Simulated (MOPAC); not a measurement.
**GeNH5 (SMILES [NH2][GeH3]): PM6-DH2 (COSMO hexane)**

We compute an optimisation with harmonic vibrations of GeNH5. 

The calculation is run with MOPAC 23.2.5.

4 further runs of the same task are left out: 1 that didn't finish, 3 set aside as unsound or not needed.

### 1 Starting point

The species is GeNH5 (7 atoms), meant as a singlet with charge 0. As SMILES, `[NH2][GeH3]`. The shape is that of a PBE0-D4/def2-TZVP optimisation. The run starts from this shape.

Bond lengths: N1–Ge2 1.843 Å, N1–H3 1.011 Å, N1–H4 1.011 Å, Ge2–H5 1.536 Å, Ge2–H6 1.548 Å, Ge2–H7 1.536 Å. Angles: N1–Ge2–H5 106.8°, N1–Ge2–H6 114.5°, N1–Ge2–H7 106.9°, Ge2–N1–H3 113.7°, Ge2–N1–H4 113.6°, H5–Ge2–H6 108.8°, H5–Ge2–H7 111.1°, H6–Ge2–H7 108.7°, H3–N1–H4 108.0°.

### 2 An optimisation with harmonic vibrations at PM6-DH2 (COSMO hexane)

Input file mol.mop:

```
PM6-DH2 CYCLES=200 EPS=1.88 GNORM=0.05 THREADS=1 AUX(PRECISION=6)
GeH5N charge 0

N -0.107500 1 -1.162200 1 -0.097000 1
Ge 0.157800 1 0.661500 1 -0.112100 1
H 0.362800 1 -1.634300 1 0.663400 1
H -1.082500 1 -1.429000 1 -0.075400 1
H -0.576500 1 1.207700 1 -1.345800 1
H -0.365100 1 1.397200 1 1.145200 1
H 1.672400 1 0.891400 1 -0.224200 1

PM6-DH2 THERMO FORCE OLDGEO EPS=1.88 AUX(PRECISION=6) T=10M THREADS=1
vibrations at the optimised geometry
```

Command:

```sh
$ mopac mol.mop
```

mol.out:

```text
MOPAC v23.2.5
PM6-DH2 CALCULATION RESULTS
[...]
 *  GNORM      - EXIT WHEN GRADIENT NORM DROPS BELOW 0.050
[...]
           Empirical Formula: H5 N Ge  =     7 atoms
      MOLECULAR POINT GROUP   :   Cs
[...]
 CYCLE:     1 TIME:   0.008 TIME LEFT:  2.00D  GRAD.:    28.611 HEAT:  17.85600
[...]
 CYCLE:    15 TIME:   0.000 TIME LEFT:  2.00D  GRAD.:     0.112 HEAT:  17.05596
[...]
     SCF FIELD WAS ACHIEVED
[...]
          FINAL HEAT OF FORMATION =         17.05589 KCAL/MOL =      71.36183 KJ/MOL
          VAN DER WAALS AREA      =         92.73 SQUARE ANGSTROMS
          DIELECTRIC ENERGY       =         -0.09141 EV
          COSMO AREA              =         92.73 SQUARE ANGSTROMS
          COSMO VOLUME            =         78.69 CUBIC ANGSTROMS
          GRADIENT NORM           =          0.17697          =       0.06689 PER ATOM
          IONIZATION POTENTIAL    =          9.369011 EV
          HOMO LUMO ENERGIES (EV) =         -9.369  0.834
          NO. OF FILLED LEVELS    =          7
          MOLECULAR WEIGHT        =         91.6362         POINT GROUP:  Cs
[...]
              NET ATOMIC CHARGES AND DIPOLE CONTRIBUTIONS
  ATOM NO.   TYPE          CHARGE      No. of ELECS.   s-Pop       p-Pop
    1          N          -0.664766        5.6648     1.60694     4.05783
    2         Ge          -0.015676        4.0157     1.19201     2.82366
    3          H           0.222678        0.7773     0.77732
    4          H           0.222824        0.7772     0.77718
    5          H           0.090729        0.9093     0.90927
    6          H           0.053376        0.9466     0.94662
    7          H           0.090836        0.9092     0.90916
 DIPOLE           X         Y         Z       TOTAL
 POINT-CHG.    -0.074     1.595     0.584     1.700
 HYBRID        -0.542    -0.304     0.980     1.160
 SUM           -0.616     1.291     1.563     2.119
[...]
 DIPOLE           X         Y         Z       TOTAL
 POINT-CHG.     1.563     0.323    -0.583     1.699
 HYBRID        -0.385     0.531    -0.957     1.160
 SUM            1.178     0.854    -1.540     2.119
          GRADIENT NORM =   0.23149
[...]
          ZERO POINT ENERGY      29.191 KCAL/MOL
[...]
 FREQUENCY           255.15         N 1 -- H 4         +41.4% (200.5%)      1.9%
[...]
 FREQUENCY           547.57         Ge2 -- H 7         +33.9% ( 76.4%)      5.2%
[...]
           FORCE CONSTANT IN CARTESIAN COORDINATES (Millidynes/A)
    ATOM   CHEMICAL       X               Y               Z
   NUMBER   SYMBOL  FORCE CONSTANT  FORCE CONSTANT  FORCE CONSTANT
      1       N        4.666300        5.321006        3.552005
      2      Ge        3.763420        4.578388        4.403680
      3       H        1.403074        3.768292        0.440100
      4       H        1.403351        1.614438        2.593677
      5       H        0.443360        2.931974        0.265221
      6       H        0.630506        0.817885        2.129028
      7       H        0.443504        0.923802        2.273248
[...]
 * JOB ENDED NORMALLY *
[...]
```

It took 0.26 s on 1 thread of Arm Neoverse N1, shared host.

### 3 What came out

Level: PM6-DH2 (COSMO hexane).

| quantity | value |
| --- | --- |
| HOMO energy | -9.37 eV |
| LUMO energy | 0.83 eV |
| HOMO–LUMO gap | 10.20 eV |
| heat of formation | 17.1 kcal/mol |
| lowest harmonic wavenumber | 255 cm⁻¹ |
| highest harmonic wavenumber | 2838 cm⁻¹ |
| zero-point energy | 122.1 kJ/mol |

**Reading.** At the final geometry: Bond lengths: N1–Ge2 1.874 Å, N1–H3 1.015 Å, N1–H4 1.015 Å, Ge2–H5 1.523 Å, Ge2–H6 1.523 Å, Ge2–H7 1.523 Å. Angles: N1–Ge2–H5 104.3°, N1–Ge2–H6 111.1°, N1–Ge2–H7 104.2°, Ge2–N1–H3 113.8°, Ge2–N1–H4 113.8°, H5–Ge2–H6 112.2°, H5–Ge2–H7 112.4°, H6–Ge2–H7 112.2°, H3–N1–H4 106.2°. The optimisation stopped short of its gradient threshold. All 15 modes are real. 
